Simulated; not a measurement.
# Ga2SiAs2: the cost of one run

Program: an electronic-structure code. Level of theory: DFT PBE, scalar-relativistic, plane waves, PAW. These are calculated values, not measurements.

7 further runs of the same task are left out: 7 set aside as unsound or not needed.

**1. The system as given**

It takes space group P3m1 (No. 156, trigonal). The conventional cell has a = 4.063 Å, b = 4.063 Å, c = 19.672 Å, α = 90.00°, β = 90.00°, γ = 120.00°. As (site symmetry 3m) is surrounded by 3 Ga at 2.49 Å. Ga (site symmetry 3m) has 4 As at 2.49 to 2.73 Å as nearest neighbours. Around As (site symmetry 3m) lie 4 Ga at 2.42 to 2.73 Å. Ga (site symmetry 3m) has 1 Si at 2.34 Å and 3 As at 2.42 Å as nearest neighbours. Around Si (site symmetry 3m) lie 1 Ga at 2.34 Å.

Coordinates:

```cif
data_structure
_symmetry_space_group_name_H-M 'P 1'
_symmetry_Int_Tables_number 1
_cell_length_a 4.0630
_cell_length_b 4.0630
_cell_length_c 19.6715
_cell_angle_alpha 90.000
_cell_angle_beta 90.000
_cell_angle_gamma 120.000
_cell_volume 281.23
loop_
_atom_site_label
_atom_site_type_symbol
_atom_site_fract_x
_atom_site_fract_y
_atom_site_fract_z
_atom_site_occupancy
As1 As 0.00000 0.00000 0.20334 1
Ga1 Ga 0.33333 0.66667 0.24550 1
As2 As 0.33333 0.66667 0.38419 1
Ga2 Ga 0.66667 0.33333 0.41540 1
Si1 Si 0.66667 0.33333 0.53435 1
```

This is the geometry of the first run shown, built on a cell relaxed beforehand with the same method.

**2. Plan of the line**

Atoms count from 1 in the order of the input.

Si is moved over the surface cell; relaxed at each place: the height of the adsorbate's atoms; substrate rigid; the origin of the map has the adsorbate above Ga4.

The axes are (1) position of Si5 along the first surface vector, from above Ga4: 9 values from 0.000 to 0.889, periodic; (2) position of Si5 along the second surface vector, from above Ga4: 9 values from 0.000 to 0.889, periodic.

Relaxed at each point: the height of the adsorbate's atoms; substrate rigid. Points are written as (first, second).

The two vectors of the plane (Å): (4.063, 0.000, 0.000); (-2.031, 3.519, 0.000).

**3. Point (0/9, 0/9) of the map's two axes**

Contents of input.yaml:

```yaml
crystal:
  lattice:
    - [4.0629609254, 0.0, 0.0]
    - [-2.0314804627, 3.5186273759, 0.0]
    - [0.0, 0.0, 19.6715434482]
  atoms:
    - { symbol: As, position: [0.0, 0.0, 0.203339408] }
    - { symbol: Ga, position: [0.3333333333, 0.6666666667, 0.2454992126] }
    - { symbol: As, position: [0.3333333333, 0.6666666667, 0.3841855411] }
    - { symbol: Ga, position: [0.6666666667, 0.3333333333, 0.4153992019] }
    - { symbol: Si, position: [0.6666666667, 0.3333333333, 0.5343527556], spin: 2.0 }
basis:
  ecutwfc: 420
kpoints:
  mp_grid: { grid: [9, 9, 1] }
hamiltonian:
  xc: pbe
  pseudopotentials: { kind: paw, paw: { folder: soft_1 } }
scf:
  occupations: { method: gaussian, width: 0.05 }
output:
  forces: true
  eigenvalues: true
  populations: true
magnetization:
  spin_polarized: true
relax:
  adjacent_minimum: "off"
  f_tol: 0.025
  max_steps: 16
  constraints: [{ sites: [0, 1, 2, 3] }, { sites: [4], fix: xy }]
efield:
  axis: 3
  dipole_correction: true
  ramp_width: 0.04
```

Run with:

```console
dft run input.yaml --threads 2 --pin off --max-ram 6144MiB --backend cpu --events-out ev --progress --plain --runs-dir out
```

**Question.** How long does this run take on 2 threads of Intel Xeon Platinum 8259CL at 2.50GHz (Skylake/Cascade Lake), shared host, and how much memory does it need?

About 79 s, with a peak of 0.68 GiB.
